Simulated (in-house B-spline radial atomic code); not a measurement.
# Ts⁴⁺: binding energies from hole states

Aim: binding energies of the shells of Ts⁴⁺, from runs with electrons taken out, set against the orbital energies of the parent.

Method: Dirac-Hartree-Fock, average of configuration, Fermi nucleus, basis-set limit. Code: in-house B-spline radial atomic code version 1.

## Step 1: Starting point

```
element       : tennessine (Z = 117)
charge        : +4
electrons     : 113
configuration : [Rn] 5f14 6d10 7s2 7p1
Hamiltonian   : Dirac-Coulomb
nucleus       : Fermi, rms radius 6.129 fm
```

The outer shells:

[Rn] 5f14 6d10 7s2 7p1
```
[Rn] core
5f [↑↓][↑↓][↑↓][↑↓][↑↓][↑↓][↑↓]
6d [↑↓][↑↓][↑↓][↑↓][↑↓]
7s [↑↓]
7p [↑ ][  ][  ]
```

The boxes draw the filling by Hund's rule, which heavy ions in jj coupling don't follow; these runs average over all states of the configuration.

The configuration is taken from the isoelectronic series, and need not be the lowest at this charge.

Settings, as recorded:

```ini
Z = 117
electrons = 113.0
configuration = [Rn] 5f14 6d10 7s2 7p1
hamiltonian = dirac
method = hf
spin_polarised = False
nucleus = fermi
rms_radius = 6.128898200322215
mass_number = 294
atomic_mass = 294.21084
speed_of_light = 137.035999084
```

This reference run was done before. Its total energy is -53488.994998 hartree, and its levels are (the highest eight at most):

```csv
orbital,occupation,energy (eV),<r> (bohr)
5f5/2,6,-201.46,0.6202
5f7/2,8,-192.05,0.6342
6p3/2,4,-145.70,1.084
6d3/2,4,-80.975,1.282
6d5/2,6,-74.573,1.358
7s1/2,2,-66.327,1.797
7p1/2,0.333333,-52.968,2.006
7p3/2,0.666667,-40.833,2.497
```

## Step 2: The 5s hole

Settings: those of step 1 with these lines changed.

```diff
@@ -1,4 +1,4 @@
 Z = 117
-electrons = 113.0
-configuration = [Rn] 5f14 6d10 7s2 7p1
+electrons = 112.0
+configuration = 1s2 2s2 2p6 3s2 3p6 3d10 4s2 4p6 4d10 4f14 5s1 5p6 5d10 5f14 6s2 6p6 6d10 7s2 7p1
 hamiltonian = dirac
```

Results of the run (chosen fields of its result record, rounded):

```text
status: converged
scf [iteration, energy, orbital gradient]:
  - [1, -53426.8296666, 4.96]
  - [2, -53447.3812663, 0.371]
  - [3, -53449.6025022, 0.156]
  - [4, -53449.8032436, 0.0673]
  - [5, -53449.8303223, 0.0141]
  - [6, -53449.8325024, 0.00303]
  - [7, -53449.8325856, 0.00114]
  - [8, -53449.8325997, 7.22e-05]
  - [9, -53449.8325998, 2.73e-06]
  - [10, -53449.8325998, 3.02e-07]
energy [hartree]: {"total": -53449.8325998, "kinetic": 80540.4696699, "nuclear": -151659.8378, "coulomb": 18399.9288773, "exact_exchange": -730.393346567}
breit [hartree]: {"gaunt": 105.9016, "retardation": -10.50904, "frequency_dependence": -3.085056}
qed [hartree]: {"uehling": -43.60237, "wichmann_kroll": 2.809067}
recoil [hartree]: 0.04426125
orbitals [hartree, bohr; first row names the columns]:
  - ["name", "occ", "eps", "<r>"]
  - ["1s1/2", 2.0, -7991.1509, 0.0089871]
  - ["2s1/2", 2.0, -1672.6579, 0.036795]
  - ["2p1/2", 2.0, -1634.8716, 0.028063]
  - ["2p3/2", 4.0, -1119.1322, 0.042391]
  - ["3s1/2", 2.0, -459.7493, 0.098379]
  - ["3p1/2", 2.0, -440.33982, 0.090407]
  - ["3p3/2", 4.0, -313.85188, 0.11587]
  - ["3d3/2", 4.0, -282.62459, 0.09862]
  - ["3d5/2", 6.0, -262.45064, 0.10534]
  - ["4s1/2", 2.0, -138.90367, 0.21151]
  - ["4p1/2", 2.0, -129.10568, 0.20629]
  - ["4p3/2", 4.0, -92.188825, 0.25119]
  - ["4d3/2", 4.0, -76.706405, 0.2423]
  - ["4d5/2", 6.0, -71.03186, 0.25392]
  - ["4f5/2", 6.0, -50.802794, 0.23287]
  - ["4f7/2", 8.0, -49.128982, 0.23824]
  - ["5s1/2", 1.0, -40.905005, 0.41767]
  - ["5p1/2", 2.0, -36.036818, 0.42093]
  - ["5p3/2", 4.0, -25.161701, 0.50553]
  - ["5d3/2", 4.0, -18.376433, 0.52791]
  - ["5d5/2", 6.0, -16.846332, 0.55159]
  - ["5f5/2", 6.0, -8.4506993, 0.61061]
  - ["5f7/2", 8.0, -8.0927819, 0.62399]
  - ["6s1/2", 2.0, -10.689219, 0.82239]
  - ["6p1/2", 2.0, -8.8281633, 0.8645]
  - ["6p3/2", 4.0, -6.093027, 1.0643]
  - ["6d3/2", 4.0, -3.6433878, 1.24]
  - ["6d5/2", 6.0, -3.3857313, 1.3095]
  - ["7s1/2", 2.0, -2.965415, 1.7311]
  - ["7p1/2", 0.33333, -2.4456253, 1.9082]
  - ["7p3/2", 0.66667, -1.9259353, 2.3425]
sum_r [bohr^k]: {"-1": 1297.665, "1": 53.28714, "2": 52.32997}
energy_minus_base [hartree]: 39.1623979
```

It took 3.3 s on 1 thread, shared host.

energy_minus_base is the energy less that of the reference run.

## Step 3: The 5p1/2 hole

In configurations, a minus sign after the shell means j = l − 1/2 and a plus sign j = l + 1/2; the count of electrons follows.

Settings, as recorded:

```ini
Z = 117
electrons = 112.0
configuration = 1s2 2s2 2p6 3s2 3p6 3d10 4s2 4p6 4d10 4f14 5s2 5p-1 5p+4 5d10 5f14 6s2 6p6 6d10 7s2 7p1
hamiltonian = dirac
method = hf
spin_polarised = False
nucleus = fermi
rms_radius = 6.128898200322215
mass_number = 294
atomic_mass = 294.21084
speed_of_light = 137.035999084
```

From the record:

```text
status: converged
scf [iteration, energy, orbital gradient]:
  - [1, -53431.4718105, 5.03]
  - [2, -53451.9953366, 0.386]
  - [3, -53454.2191198, 0.156]
  - [4, -53454.4195982, 0.0673]
  - [5, -53454.4465875, 0.014]
  - [6, -53454.4487647, 0.00315]
  - [7, -53454.4488489, 0.00105]
  - [8, -53454.4488628, 6.43e-05]
  - [9, -53454.4488628, 2.61e-06]
  - [10, -53454.4488628, 3.06e-07]
energy [hartree]: {"total": -53454.4488628, "kinetic": 80546.2297569, "nuclear": -151670.009001, "coulomb": 18400.0319791, "exact_exchange": -730.701597405}
breit [hartree]: {"gaunt": 105.8404, "retardation": -10.50838, "frequency_dependence": -3.090804}
qed [hartree]: {"uehling": -43.64687, "wichmann_kroll": 2.811101}
recoil [hartree]: 0.04446766
orbitals [hartree, bohr; first row names the columns]:
  - ["name", "occ", "eps", "<r>"]
  - ["1s1/2", 2.0, -7991.2845, 0.008987]
  - ["2s1/2", 2.0, -1672.7214, 0.036793]
  - ["2p1/2", 2.0, -1634.8615, 0.028064]
  - ["2p3/2", 4.0, -1119.1604, 0.04239]
  - ["3s1/2", 2.0, -459.7873, 0.098365]
  - ["3p1/2", 2.0, -440.30093, 0.090417]
  - ["3p3/2", 4.0, -313.85785, 0.11587]
  - ["3d3/2", 4.0, -282.61433, 0.098618]
  - ["3d5/2", 6.0, -262.45214, 0.10534]
  - ["4s1/2", 2.0, -138.95283, 0.21131]
  - ["4p1/2", 2.0, -129.03658, 0.20649]
  - ["4p3/2", 4.0, -92.20138, 0.25127]
  - ["4d3/2", 4.0, -76.674138, 0.24221]
  - ["4d5/2", 6.0, -71.033899, 0.25397]
  - ["4f5/2", 6.0, -50.780763, 0.23283]
  - ["4f7/2", 8.0, -49.123792, 0.23826]
  - ["5s1/2", 2.0, -40.656662, 0.41629]
  - ["5p1/2", 1.0, -36.270037, 0.42226]
  - ["5p3/2", 4.0, -25.253257, 0.50492]
  - ["5d3/2", 4.0, -18.277859, 0.52885]
  - ["5d5/2", 6.0, -16.872101, 0.55125]
  - ["5f5/2", 6.0, -8.4190672, 0.61151]
  - ["5f7/2", 8.0, -8.1016841, 0.6237]
  - ["6s1/2", 2.0, -10.709465, 0.8229]
  - ["6p1/2", 2.0, -8.8047577, 0.8643]
  - ["6p3/2", 4.0, -6.1007359, 1.0637]
  - ["6d3/2", 4.0, -3.6354848, 1.2414]
  - ["6d5/2", 6.0, -3.3878295, 1.3089]
  - ["7s1/2", 2.0, -2.9688995, 1.7297]
  - ["7p1/2", 0.33333, -2.4419434, 1.9104]
  - ["7p3/2", 0.66667, -1.9269284, 2.3414]
sum_r [bohr^k]: {"-1": 1297.754, "1": 53.2827, "2": 52.31781}
energy_minus_base [hartree]: 34.5461349
```

It took 3.4 s on 1 thread, shared host.

## Step 4: The 5p3/2 hole

Settings, as recorded:

```ini
Z = 117
electrons = 112.0
configuration = 1s2 2s2 2p6 3s2 3p6 3d10 4s2 4p6 4d10 4f14 5s2 5p-2 5p+3 5d10 5f14 6s2 6p6 6d10 7s2 7p1
hamiltonian = dirac
method = hf
spin_polarised = False
nucleus = fermi
rms_radius = 6.128898200322215
mass_number = 294
atomic_mass = 294.21084
speed_of_light = 137.035999084
```

From the record:

```text
status: converged
scf [iteration, energy, orbital gradient]:
  - [1, -53442.2564716, 4.97]
  - [2, -53462.8535262, 0.412]
  - [3, -53464.9540342, 0.159]
  - [4, -53465.1533018, 0.0689]
  - [5, -53465.1805368, 0.0139]
  - [6, -53465.1827252, 0.00249]
  - [7, -53465.1827977, 0.00102]
  - [8, -53465.182812, 6.48e-05]
  - [9, -53465.1828121, 2.76e-06]
  - [10, -53465.1828121, 3.24e-07]
energy [hartree]: {"total": -53465.1828121, "kinetic": 80599.0503555, "nuclear": -151749.23612, "coulomb": 18416.129371, "exact_exchange": -731.126418056}
breit [hartree]: {"gaunt": 105.9482, "retardation": -10.51011, "frequency_dependence": -3.068764}
qed [hartree]: {"uehling": -43.67221, "wichmann_kroll": 2.813008}
recoil [hartree]: 0.0442754
orbitals [hartree, bohr; first row names the columns]:
  - ["name", "occ", "eps", "<r>"]
  - ["1s1/2", 2.0, -7990.7984, 0.0089871]
  - ["2s1/2", 2.0, -1672.4131, 0.036794]
  - ["2p1/2", 2.0, -1634.5917, 0.028063]
  - ["2p3/2", 4.0, -1118.8583, 0.042392]
  - ["3s1/2", 2.0, -459.5329, 0.098373]
  - ["3p1/2", 2.0, -440.0972, 0.090408]
  - ["3p3/2", 4.0, -313.60223, 0.11589]
  - ["3d3/2", 4.0, -282.38239, 0.098624]
  - ["3d5/2", 6.0, -262.20542, 0.10535]
  - ["4s1/2", 2.0, -138.73156, 0.21137]
  - ["4p1/2", 2.0, -128.89884, 0.20632]
  - ["4p3/2", 4.0, -91.982259, 0.25165]
  - ["4d3/2", 4.0, -76.509063, 0.24244]
  - ["4d5/2", 6.0, -70.83221, 0.25409]
  - ["4f5/2", 6.0, -50.597092, 0.23303]
  - ["4f7/2", 8.0, -48.920637, 0.2384]
  - ["5s1/2", 2.0, -40.601499, 0.41618]
  - ["5p1/2", 2.0, -36.071449, 0.42107]
  - ["5p3/2", 3.0, -25.202125, 0.50742]
  - ["5d3/2", 4.0, -18.324234, 0.52856]
  - ["5d5/2", 6.0, -16.727586, 0.55273]
  - ["5f5/2", 6.0, -8.4078428, 0.61236]
  - ["5f7/2", 8.0, -8.0289736, 0.62628]
  - ["6s1/2", 2.0, -10.687282, 0.82432]
  - ["6p1/2", 2.0, -8.8201608, 0.86553]
  - ["6p3/2", 4.0, -6.086637, 1.0636]
  - ["6d3/2", 4.0, -3.6422729, 1.2408]
  - ["6d5/2", 6.0, -3.3811952, 1.311]
  - ["7s1/2", 2.0, -2.9664842, 1.731]
  - ["7p1/2", 0.33333, -2.4444003, 1.9092]
  - ["7p3/2", 0.66667, -1.9245464, 2.3442]
sum_r [bohr^k]: {"-1": 1298.432, "1": 53.26232, "2": 52.35232}
energy_minus_base [hartree]: 23.8121856
```

Wall time 3.5 s (1 thread, shared host).

## Step 5: The 5d3/2 hole

Settings, as recorded:

```ini
Z = 117
electrons = 112.0
configuration = 1s2 2s2 2p6 3s2 3p6 3d10 4s2 4p6 4d10 4f14 5s2 5p6 5d-3 5d+6 5f14 6s2 6p6 6d10 7s2 7p1
hamiltonian = dirac
method = hf
spin_polarised = False
nucleus = fermi
rms_radius = 6.128898200322215
mass_number = 294
atomic_mass = 294.21084
speed_of_light = 137.035999084
```

From the record:

```text
status: converged
scf [iteration, energy, orbital gradient]:
  - [1, -53449.1344025, 4.97]
  - [2, -53469.718474, 0.36]
  - [3, -53471.7916543, 0.161]
  - [4, -53471.9904491, 0.0688]
  - [5, -53472.0176405, 0.0136]
  - [6, -53472.0198307, 0.00219]
  - [7, -53472.0199023, 0.000923]
  - [8, -53472.0199166, 6.52e-05]
  - [9, -53472.0199167, 2.81e-06]
  - [10, -53472.0199167, 3.25e-07]
energy [hartree]: {"total": -53472.0199167, "kinetic": 80606.767572, "nuclear": -151766.285965, "coulomb": 18419.2205184, "exact_exchange": -731.722042446}
breit [hartree]: {"gaunt": 105.9795, "retardation": -10.51917, "frequency_dependence": -3.082622}
qed [hartree]: {"uehling": -43.67192, "wichmann_kroll": 2.813034}
recoil [hartree]: 0.04430645
orbitals [hartree, bohr; first row names the columns]:
  - ["name", "occ", "eps", "<r>"]
  - ["1s1/2", 2.0, -7990.6758, 0.0089872]
  - ["2s1/2", 2.0, -1672.37, 0.036795]
  - ["2p1/2", 2.0, -1634.5084, 0.028064]
  - ["2p3/2", 4.0, -1118.8367, 0.042392]
  - ["3s1/2", 2.0, -459.51083, 0.09837]
  - ["3p1/2", 2.0, -440.05739, 0.090409]
  - ["3p3/2", 4.0, -313.58635, 0.11587]
  - ["3d3/2", 4.0, -282.33084, 0.098631]
  - ["3d5/2", 6.0, -262.18293, 0.10534]
  - ["4s1/2", 2.0, -138.71363, 0.21135]
  - ["4p1/2", 2.0, -128.84015, 0.20635]
  - ["4p3/2", 4.0, -91.978393, 0.2514]
  - ["4d3/2", 4.0, -76.435556, 0.24273]
  - ["4d5/2", 6.0, -70.808489, 0.25411]
  - ["4f5/2", 6.0, -50.546387, 0.23302]
  - ["4f7/2", 8.0, -48.889677, 0.23842]
  - ["5s1/2", 2.0, -40.667549, 0.41649]
  - ["5p1/2", 2.0, -35.951277, 0.42089]
  - ["5p3/2", 4.0, -25.177497, 0.5055]
  - ["5d3/2", 3.0, -18.307534, 0.53143]
  - ["5d5/2", 6.0, -16.802603, 0.55238]
  - ["5f5/2", 6.0, -8.3090016, 0.61411]
  - ["5f7/2", 8.0, -8.048946, 0.62604]
  - ["6s1/2", 2.0, -10.691358, 0.82411]
  - ["6p1/2", 2.0, -8.7970562, 0.86672]
  - ["6p3/2", 4.0, -6.0953084, 1.0648]
  - ["6d3/2", 4.0, -3.6312505, 1.2408]
  - ["6d5/2", 6.0, -3.3844564, 1.3104]
  - ["7s1/2", 2.0, -2.9669978, 1.7309]
  - ["7p1/2", 0.33333, -2.4422867, 1.9105]
  - ["7p3/2", 0.66667, -1.9259264, 2.3427]
sum_r [bohr^k]: {"-1": 1298.578, "1": 53.25254, "2": 52.34456}
energy_minus_base [hartree]: 16.975081
```

It took 3.4 s on 1 thread, shared host.

## Step 6: The 5d5/2 hole

Settings, as recorded:

```ini
Z = 117
electrons = 112.0
configuration = 1s2 2s2 2p6 3s2 3p6 3d10 4s2 4p6 4d10 4f14 5s2 5p6 5d-4 5d+5 5f14 6s2 6p6 6d10 7s2 7p1
hamiltonian = dirac
method = hf
spin_polarised = False
nucleus = fermi
rms_radius = 6.128898200322215
mass_number = 294
atomic_mass = 294.21084
speed_of_light = 137.035999084
```

From the record:

```text
status: converged
scf [iteration, energy, orbital gradient]:
  - [1, -53450.6579359, 4.98]
  - [2, -53471.2415643, 0.357]
  - [3, -53473.282192, 0.162]
  - [4, -53473.4800495, 0.0693]
  - [5, -53473.5072429, 0.014]
  - [6, -53473.5094252, 0.00216]
  - [7, -53473.509494, 0.000956]
  - [8, -53473.5095083, 6.5e-05]
  - [9, -53473.5095084, 2.7e-06]
  - [10, -53473.5095084, 3.3e-07]
energy [hartree]: {"total": -53473.5095084, "kinetic": 80611.3141207, "nuclear": -151775.717453, "coulomb": 18422.7305452, "exact_exchange": -731.836721527}
breit [hartree]: {"gaunt": 105.9978, "retardation": -10.51926, "frequency_dependence": -3.081447}
qed [hartree]: {"uehling": -43.67158, "wichmann_kroll": 2.813013}
recoil [hartree]: 0.04429896
orbitals [hartree, bohr; first row names the columns]:
  - ["name", "occ", "eps", "<r>"]
  - ["1s1/2", 2.0, -7990.593, 0.0089872]
  - ["2s1/2", 2.0, -1672.2991, 0.036795]
  - ["2p1/2", 2.0, -1634.4502, 0.028064]
  - ["2p3/2", 4.0, -1118.7552, 0.042392]
  - ["3s1/2", 2.0, -459.46016, 0.098371]
  - ["3p1/2", 2.0, -440.01408, 0.090409]
  - ["3p3/2", 4.0, -313.53385, 0.11587]
  - ["3d3/2", 4.0, -282.3057, 0.098623]
  - ["3d5/2", 6.0, -262.11869, 0.10535]
  - ["4s1/2", 2.0, -138.66991, 0.21136]
  - ["4p1/2", 2.0, -128.82336, 0.20632]
  - ["4p3/2", 4.0, -91.930658, 0.25142]
  - ["4d3/2", 4.0, -76.434482, 0.24246]
  - ["4d5/2", 6.0, -70.74321, 0.25441]
  - ["4f5/2", 6.0, -50.520032, 0.23306]
  - ["4f7/2", 8.0, -48.839365, 0.23843]
  - ["5s1/2", 2.0, -40.645736, 0.41655]
  - ["5p1/2", 2.0, -36.050745, 0.42133]
  - ["5p3/2", 4.0, -25.089743, 0.50561]
  - ["5d3/2", 4.0, -18.310691, 0.52887]
  - ["5d5/2", 5.0, -16.77276, 0.55555]
  - ["5f5/2", 6.0, -8.385753, 0.61317]
  - ["5f7/2", 8.0, -7.9700948, 0.62755]
  - ["6s1/2", 2.0, -10.684357, 0.82445]
  - ["6p1/2", 2.0, -8.8142945, 0.86597]
  - ["6p3/2", 4.0, -6.0887879, 1.0657]
  - ["6d3/2", 4.0, -3.6411627, 1.2414]
  - ["6d5/2", 6.0, -3.3780255, 1.3097]
  - ["7s1/2", 2.0, -2.9665709, 1.7312]
  - ["7p1/2", 0.33333, -2.4438754, 1.9097]
  - ["7p3/2", 0.66667, -1.9252021, 2.3436]
sum_r [bohr^k]: {"-1": 1298.658, "1": 53.24722, "2": 52.35496}
energy_minus_base [hartree]: 15.4854893
```

Run time: 3.4 s. Hardware: 1 thread, shared host.

## Step 7: The 5f5/2 hole

Settings, as recorded:

```ini
Z = 117
electrons = 112.0
configuration = 1s2 2s2 2p6 3s2 3p6 3d10 4s2 4p6 4d10 4f14 5s2 5p6 5d10 5f-5 5f+8 6s2 6p6 6d10 7s2 7p1
hamiltonian = dirac
method = hf
spin_polarised = False
nucleus = fermi
rms_radius = 6.128898200322215
mass_number = 294
atomic_mass = 294.21084
speed_of_light = 137.035999084
```

From the record:

```text
status: converged
scf [iteration, energy, orbital gradient]:
  - [1, -53459.0919999, 4.98]
  - [2, -53479.6703372, 0.348]
  - [3, -53481.6135903, 0.157]
  - [4, -53481.8098063, 0.0671]
  - [5, -53481.8369672, 0.0147]
  - [6, -53481.8391561, 0.00211]
  - [7, -53481.8392196, 0.000784]
  - [8, -53481.8392342, 6.56e-05]
  - [9, -53481.8392342, 2.65e-06]
  - [10, -53481.8392342, 3.01e-07]
energy [hartree]: {"total": -53481.8392342, "kinetic": 80619.2263216, "nuclear": -151799.321393, "coulomb": 18431.0578404, "exact_exchange": -732.802002857}
breit [hartree]: {"gaunt": 106.0212, "retardation": -10.52484, "frequency_dependence": -3.082452}
qed [hartree]: {"uehling": -43.6707, "wichmann_kroll": 2.812958}
recoil [hartree]: 0.04428699
orbitals [hartree, bohr; first row names the columns]:
  - ["name", "occ", "eps", "<r>"]
  - ["1s1/2", 2.0, -7990.385, 0.0089872]
  - ["2s1/2", 2.0, -1672.1133, 0.036795]
  - ["2p1/2", 2.0, -1634.249, 0.028065]
  - ["2p3/2", 4.0, -1118.5859, 0.042393]
  - ["3s1/2", 2.0, -459.35257, 0.098375]
  - ["3p1/2", 2.0, -439.88938, 0.090413]
  - ["3p3/2", 4.0, -313.43857, 0.11588]
  - ["3d3/2", 4.0, -282.17138, 0.098628]
  - ["3d5/2", 6.0, -262.02851, 0.10535]
  - ["4s1/2", 2.0, -138.5892, 0.21136]
  - ["4p1/2", 2.0, -128.7299, 0.20633]
  - ["4p3/2", 4.0, -91.852873, 0.25144]
  - ["4d3/2", 4.0, -76.339327, 0.24246]
  - ["4d5/2", 6.0, -70.681311, 0.25416]
  - ["4f5/2", 6.0, -50.411729, 0.23336]
  - ["4f7/2", 8.0, -48.768092, 0.23846]
  - ["5s1/2", 2.0, -40.607787, 0.41679]
  - ["5p1/2", 2.0, -35.95773, 0.4214]
  - ["5p3/2", 4.0, -25.128519, 0.50591]
  - ["5d3/2", 4.0, -18.178207, 0.52923]
  - ["5d5/2", 6.0, -16.745313, 0.55308]
  - ["5f5/2", 5.0, -8.3284886, 0.6141]
  - ["5f7/2", 8.0, -8.000222, 0.62761]
  - ["6s1/2", 2.0, -10.671537, 0.82494]
  - ["6p1/2", 2.0, -8.7826196, 0.86738]
  - ["6p3/2", 4.0, -6.0853676, 1.0662]
  - ["6d3/2", 4.0, -3.6281617, 1.2444]
  - ["6d5/2", 6.0, -3.3795268, 1.3123]
  - ["7s1/2", 2.0, -2.9650628, 1.732]
  - ["7p1/2", 0.33333, -2.441113, 1.9115]
  - ["7p3/2", 0.66667, -1.924529, 2.3444]
sum_r [bohr^k]: {"-1": 1298.86, "1": 53.2208, "2": 52.33811}
energy_minus_base [hartree]: 7.15576345
```

It took 3.4 s on 1 thread, shared host.

(Part 1 of 2 ends here.)
